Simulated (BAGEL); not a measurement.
**CH3F2Ga (SMILES F[CH](F)[GaH2]): HF/6-31G(d) (density fitting with qzvpp-jkfit, spherical functions)**

What is the vertical singlet–triplet gap of CH3F2Ga at HF/6-31G* (density fitting with qzvpp-jkfit, spherical functions)? 

The results are computed with BAGEL 1.2.2.

5 further runs of the same task are left out: 3 that didn't finish, 2 set aside as unsound or not needed.

### 1 The molecule

CH3F2Ga has 7 atoms, charge 0, and is taken as a singlet. SMILES: `F[CH](F)[GaH2]`. The shape comes from GFN2-xTB, which is rough for such elements, and wasn't checked as a minimum.

Bond lengths: F1–C2 1.420 Å, C2–F3 1.398 Å, C2–Ga4 2.032 Å, C2–H5 1.094 Å, Ga4–H6 1.560 Å, Ga4–H7 1.558 Å. Angles: F1–C2–F3 102.4°, F1–C2–Ga4 85.2°, F3–C2–Ga4 90.6°, F1–C2–H5 106.2°, F3–C2–H5 107.1°, Ga4–C2–H5 155.9°, C2–Ga4–H6 117.4°, C2–Ga4–H7 114.7°, H6–Ga4–H7 126.6°.

### 2 The energy at HF/6-31G(d) (density fitting with qzvpp-jkfit, spherical functions)

The input, hf.json:

```json
{ "bagel" : [

{
  "title" : "molecule",
  "basis" : "6-31gs.json",
  "df_basis" : "qzvpp-jkfit",
  "angstrom" : true,
  "geometry" : [
    { "atom" : "F", "xyz" : [      -0.399310,      -0.881760,       1.161170 ] },
    { "atom" : "C", "xyz" : [       0.723530,      -0.215170,       0.604170 ] },
    { "atom" : "F", "xyz" : [       1.097520,      -1.072220,      -0.435170 ] },
    { "atom" : "Ga", "xyz" : [      -0.632520,       0.692860,      -0.606210 ] },
    { "atom" : "H", "xyz" : [       1.513520,      -0.262370,       1.360120 ] },
    { "atom" : "H", "xyz" : [      -1.963620,       1.179770,       0.046070 ] },
    { "atom" : "H", "xyz" : [      -0.339130,       0.558900,      -2.130150 ] }
  ]
},

{
  "title" : "hf"
},

{
  "title" : "print",
  "file" : "orbitals.molden",
  "orbitals" : true
}

]}
```

The basis set 6-31G* is read from a file made from the Basis Set Exchange's data (not shown).

Launch:

```
$ BAGEL_NUM_THREADS=1 BAGEL hf.json > hf.out
```

What it wrote:

```text
* using 1 threads per process

  ===============================================================
  ===============================================================

  *** Geometry ***

  { "atom" : "F", "xyz" : [     -0.754587,     -1.666285,      2.194293 ] },
  { "atom" : "C", "xyz" : [      1.367274,     -0.406612,      1.141716 ] },
  { "atom" : "F", "xyz" : [      2.074012,     -2.026202,     -0.822352 ] },
  { "atom" : "Ga", "xyz" : [     -1.195290,      1.309316,     -1.145571 ] },
  { "atom" : "H", "xyz" : [      2.860138,     -0.495807,      2.570254 ] },
  { "atom" : "H", "xyz" : [     -3.710704,      2.229442,      0.087060 ] },
  { "atom" : "H", "xyz" : [     -0.640863,      1.056168,     -4.025400 ] },

  Number of auxiliary basis functions:      549

  Since a DF basis is specified, we compute 2- and 3-index integrals:
    o Being stored without compression. Storage requirement is 0.028 GB

  Number of basis functions:       80
  Number of electrons      :       58

    * METHOD: MOLECULE                             0.38

  *** RHF ***

  === Nuclear Repulsion ===
   272.7317999723

      * DIIS with orbital gradients will be used.

  === RHF iteration (6-31gs.json) ===
      0      -2161.17675898          0.01973952           0.07
      1      -2161.30341449          0.01346836           0.07
      2      -2161.37444234          0.00133966           0.07
      3      -2161.37632891          0.00029999           0.07
      4      -2161.37641741          0.00011537           0.06
      5      -2161.37643321          0.00003611           0.07
      6      -2161.37643474          0.00001641           0.07
      7      -2161.37643493          0.00000382           0.07
      8      -2161.37643495          0.00000092           0.07
      9      -2161.37643495          0.00000041           0.06
     10      -2161.37643495          0.00000014           0.06
     11      -2161.37643495          0.00000004           0.09
     12      -2161.37643495          0.00000002           0.11
     13      -2161.37643495          0.00000001           0.07
    * SCF iteration converged.

    * Permanent dipole moment:
           (   -0.228494,    -0.748821,    -0.097360) a.u.

    * METHOD: HF                                   1.19

    * METHOD: PRINT                                0.01

  ===============================================================
```

Wall time 1.8 s (1 thread of Intel Xeon 6975P-C (Granite Rapids), shared host); peak memory 0.14 GiB.

### 3 The triplet at the same level

The input, job.json:

```json
{ "bagel" : [

{
  "title" : "molecule",
  "basis" : "6-31gs.json",
  "df_basis" : "qzvpp-jkfit",
  "angstrom" : "true",
  "geometry" : [
    { "atom" : "F", "xyz" : [      -0.399310,      -0.881760,       1.161170 ] },
    { "atom" : "C", "xyz" : [       0.723530,      -0.215170,       0.604170 ] },
    { "atom" : "F", "xyz" : [       1.097520,      -1.072220,      -0.435170 ] },
    { "atom" : "Ga", "xyz" : [      -0.632520,       0.692860,      -0.606210 ] },
    { "atom" : "H", "xyz" : [       1.513520,      -0.262370,       1.360120 ] },
    { "atom" : "H", "xyz" : [      -1.963620,       1.179770,       0.046070 ] },
    { "atom" : "H", "xyz" : [      -0.339130,       0.558900,      -2.130150 ] }
  ]
},

{ "title" : "uhf", "nopen" : 2 },

{ "title" : "print", "file" : "orbitals.molden", "orbitals" : "true" }

]}
```

The basis set 6-31G* is read from a file made from the Basis Set Exchange's data (not shown).

Launch:

```
$ BAGEL_NUM_THREADS=1 BAGEL job.json > job.out
```

What it wrote:

```text
* using 1 threads per process

  ===============================================================
  ===============================================================

  *** Geometry ***

  { "atom" : "F", "xyz" : [     -0.754587,     -1.666285,      2.194293 ] },
  { "atom" : "C", "xyz" : [      1.367274,     -0.406612,      1.141716 ] },
  { "atom" : "F", "xyz" : [      2.074012,     -2.026202,     -0.822352 ] },
  { "atom" : "Ga", "xyz" : [     -1.195290,      1.309316,     -1.145571 ] },
  { "atom" : "H", "xyz" : [      2.860138,     -0.495807,      2.570254 ] },
  { "atom" : "H", "xyz" : [     -3.710704,      2.229442,      0.087060 ] },
  { "atom" : "H", "xyz" : [     -0.640863,      1.056168,     -4.025400 ] },

  Number of auxiliary basis functions:      549

  Since a DF basis is specified, we compute 2- and 3-index integrals:
    o Being stored without compression. Storage requirement is 0.028 GB

  Number of basis functions:       80
  Number of electrons      :       58

    * METHOD: MOLECULE                             0.24

  *** Open-shell HF ***

  === Nuclear Repulsion ===
   272.7317999723

      * DIIS with orbital gradients will be used.

  === UHF iteration (6-31gs.json) ===
      0      -2160.92603916          0.04357010           0.14
      1      -2161.06621219          0.03459071           0.14
      2      -2161.13348125          0.02368807           0.17
      3      -2161.19178551          0.00190571           0.14
      4      -2161.19489981          0.00096213           0.15
      5      -2161.19580944          0.00054297           0.13
      6      -2161.19640765          0.00029787           0.14
      7      -2161.19665823          0.00017437           0.14
      8      -2161.19676889          0.00009758           0.13
      9      -2161.19680950          0.00005460           0.13
     10      -2161.19682274          0.00002760           0.16
     11      -2161.19682569          0.00001525           0.16
     12      -2161.19682687          0.00000760           0.13
     13      -2161.19682714          0.00000426           0.14
     14      -2161.19682720          0.00000249           0.14
     15      -2161.19682721          0.00000150           0.14
     16      -2161.19682722          0.00000103           0.14
     17      -2161.19682722          0.00000068           0.17
     18      -2161.19682722          0.00000051           0.14
     19      -2161.19682722          0.00000033           0.15
     20      -2161.19682722          0.00000022           0.13
     21      -2161.19682722          0.00000014           0.13
     22      -2161.19682722          0.00000009           0.14
     23      -2161.19682722          0.00000005           0.14
     24      -2161.19682722          0.00000003           0.14
     25      -2161.19682722          0.00000002           0.15
     26      -2161.19682722          0.00000002           0.15
     27      -2161.19682722          0.00000001           0.14
     28      -2161.19682722          0.00000001           0.14
    * SCF iteration converged.

    * S^2 (UHF) is 2.0157

    * Permanent dipole moment:
           (   -1.159327,     0.769047,    -1.171778) a.u.

    * METHOD: UHF                                  4.31

    * METHOD: PRINT                                0.01

  ===============================================================
```

It took 4.8 s on 1 thread of Intel Xeon 6975P-C (Granite Rapids), shared host; peak memory 0.14 GiB.

### 4 Results

At HF/6-31G* (density fitting with qzvpp-jkfit, spherical functions):

| quantity | value |
| --- | --- |
| singlet: total energy | -2161.37643 Eh |
| singlet: dipole moment | 2.01 D |
| singlet: HOMO energy | -11.23 eV |
| singlet: LUMO energy | 1.20 eV |
| singlet: HOMO–LUMO gap | 12.43 eV |
| triplet: total energy | -2161.19683 Eh |
| triplet: dipole moment | 4.62 D |
| triplet: ⟨S²⟩ | 2.016 |
| vertical energy of the triplet above the singlet | 4.887 eV |

What this shows: At this shape the triplet lies 4.89 eV (113 kcal/mol) above the singlet.
